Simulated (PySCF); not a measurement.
# singlet CaF+: levels of theory compared

We compute a comparison of 6 runs (HF/STO-3G, HF/3-21G, B3LYP/6-31G*, B2PLYP/def2-TZVPP, r2SCAN/def2-TZVPP, wB97X/def2-TZVPP) of singlet CaF+. 

Program for the calculation: PySCF 2.14.0.

7 further runs of the same task are left out: 1 that didn't finish, 6 set aside as unsound or not needed.

### Step 1. The system as given

The species is CaF+ (2 atoms), meant as a singlet with charge +1. As SMILES of the parent species, `[F][Ca]`. Geometry: a GFN2-xTB relaxation, a rough one for these elements and not checked as a minimum. That shape belongs to the parent species and isn't relaxed for this state.

Bond lengths: F1–Ca2 1.853 Å.

### Step 2. The energy at HF/STO-3G (run 1)

Contents of run.py:

```python
from pyscf import gto, scf

molecule = gto.M(
    atom='''
F      0.000000     0.000000     0.000000
Ca     0.000000     0.000000     3.501568
''',
    charge=1,
    basis='sto-3g',
    spin=0,
    unit='bohr',
    max_memory=1860,
    verbose=3,
)

hf = scf.RHF(molecule)
hf.conv_tol = 1e-10
hf.kernel()
if not hf.converged:
    hf = hf.newton().run(hf.mo_coeff, hf.mo_occ)

etot = hf.e_tot
print('Final energy', etot)
```

On the command line:

```
OMP_NUM_THREADS=1 python run.py
```

What it wrote:

```text
converged SCF energy = -767.743678283076
Final energy -767.7436782830756
```

Wall time 0.61 s (1 thread of Arm Neoverse V1, shared host); peak memory 0.099 GiB.

### Step 3. The energy at HF/3-21G (run 2)

Contents of calc.py:

```python
from pyscf import gto, scf

molecule = gto.Mole()
molecule.atom = 'F 0.000000 0.000000 0.000000; Ca 0.000000 0.000000 1.852950'
molecule.basis = '3-21g'
molecule.verbose = 4
molecule.spin = 0
molecule.charge = 1
molecule.max_memory = 1860
molecule.build()

hf = scf.RHF(molecule)
hf.conv_tol = 1e-10
hf.kernel()
if not hf.converged:
    hf = hf.newton().run(hf.mo_coeff, hf.mo_occ)

e_tot = hf.e_tot
print('E = %.10f Eh' % e_tot)
```

On the command line:

```
OMP_NUM_THREADS=1 python calc.py
```

What it wrote:

```text
PySCF version 2.14.0

[... 54 lines left out ...]
converged SCF energy = -772.100846374608
E = -772.1008463746 Eh
```

Wall time 0.62 s (1 thread of Arm Neoverse V1, shared host); peak memory 0.1 GiB.

Runs 3 to 5 aren't shown in full; the table further down has their settings and results.

### Step 4. A single-point energy at wB97X/def2-TZVPP (run 6)

Contents of run.py:

```python
from pyscf import gto, dft

mol = gto.M(
    atom='''
F      0.000000     0.000000     0.000000
Ca     0.000000     0.000000     1.852950
''',
    max_memory=1860,
    charge=1,
    basis='def2-tzvpp',
    verbose=4,
)

myscf = dft.RKS(mol, xc='wb97x')
myscf.grids.level = 5
myscf.conv_tol = 1e-10
myscf.kernel()
if not myscf.converged:
    myscf = myscf.newton().run(myscf.mo_coeff, myscf.mo_occ)

e_tot = myscf.e_tot
print('E = %.10f Eh' % e_tot)
```

On the command line:

```
OMP_NUM_THREADS=1 python run.py
```

What it wrote:

```text
PySCF version 2.14.0

[... 71 lines left out ...]
converged SCF energy = -777.299781410776
E = -777.2997814108 Eh
```

Wall time 7.2 s (1 thread of Arm Neoverse V1, shared host); peak memory 0.31 GiB.

### Step 5. All runs side by side

```csv
run,level,integration grid,frozen core orbitals,energy (Eh),HOMO energy (eV),LUMO energy (eV),HOMO–LUMO gap (eV),wall time
1,HF/STO-3G,–,–,-767.743678,-13.59,-4.33,9.26,0.61 s
2,HF/3-21G,–,–,-772.100846,-16.70,-5.81,10.89,0.62 s
3,B3LYP/6-31G* (spherical functions),5,–,-777.180014,-13.19,-7.99,5.20,2.5 s
4,B2PLYP/def2-TZVPP,5,6,-777.113235,-16.95,-6.68,10.27,4.8 s
5,r2SCAN/def2-TZVPP,5,–,-777.242366,-13.80,-6.85,6.94,8.1 s
6,wB97X/def2-TZVPP,5,–,-777.299781,-17.70,-5.04,12.66,7.2 s
```

### Step 6. Results

| quantity | value |
| --- | --- |
| run 6: total energy | -777.29978 Eh |
| run 6: HOMO energy | -17.70 eV |
| run 6: LUMO energy | -5.04 eV |
| run 6: HOMO–LUMO gap | 12.66 eV |

**Reading.** The HOMO–LUMO gap runs from 5.20 eV (B3LYP/6-31G*) to 12.66 eV (wB97X/def2-TZVPP). The two ends differ in method and basis. Totals of different functionals can't be ranked against each other. In run 1 the basis is minimal, so the values are rough. All runs together took 24 s, the longest 8.1 s.
